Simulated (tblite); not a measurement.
# C7H16Si2: the cost of one run

The runs use tblite 0.8.0 and PySCF 2.14.0, with density-fitted response routines of our own; the level of theory stands in each step. All values are computed, except where a source is named. Atoms count from 0, in the outputs and in this text.

**1. The molecule as given**

25 atoms, charge 0, multiplicity 1; geometry from: force field or distance geometry start.

Bonds of the start (Å): C0–C1 1.54, C1–C2 1.53, C2–C3 1.52, C3–Si4 1.83, Si4–C5 1.87, C5–Si6 1.86, Si6–C7 1.87, C3–C8 1.52, C8–C0 1.52, C7–Si4 1.85, C0–H9 1.10, C0–H10 1.11, C1–H11 1.10, C1–H12 1.08, C2–H13 1.10, C2–H14 1.10, C3–H15 1.10, Si4–H16 1.48, C5–H17 1.09, C5–H18 1.12, Si6–H19 1.47, Si6–H20 1.49, C7–H21 1.12, C7–H22 1.10, C8–H23 1.09, C8–H24 1.09.

**2. Optimising the geometry with GFN2-xTB**

What the job is given:

```
{"job": {"kind": "relax", "xc": "GFN2-xTB", "basis": "xTB"}, "charge": 0, "multiplicity": 1}
C     -2.278500    -0.815500     1.102600
C     -2.695600     0.558700     0.551200
C     -1.289600     1.123100     0.316800
C     -0.780500    -0.000900    -0.571700
Si     0.945300     0.211200    -1.136900
C      1.852300     1.349600     0.035300
Si     3.050200    -0.042800     0.322100
C      2.130600    -1.179700    -0.840300
C     -0.991400    -1.168600     0.372300
H     -3.071800    -1.573200     0.987300
H     -2.024500    -0.638100     2.167100
H     -3.286900     1.140000     1.266500
H     -3.169800     0.376300    -0.404700
H     -1.309500     2.094900    -0.194800
H     -0.724900     1.113200     1.258400
H     -1.508700    -0.089200    -1.394300
H      1.070100     0.652700    -2.540500
H      2.259300     2.248700    -0.436400
H      1.257000     1.624500     0.941000
H      4.393900     0.345000    -0.144900
H      3.012600    -0.478600     1.743700
H      2.737900    -1.433000    -1.743800
H      1.745600    -2.054100    -0.294900
H     -0.195000    -1.213600     1.111500
H     -1.138900    -2.126300    -0.127500
```

Started as:

```bash
> OMP_NUM_THREADS=1 python probes_run.py task.json out
```

The driver reads the jobs from task.json and runs them one after another.

**Question.** How long does this first job take on 1 thread of Arm Neoverse V1, shared host, and how much memory does it need?

About 1.4 s, with a peak of 0.18 GiB.
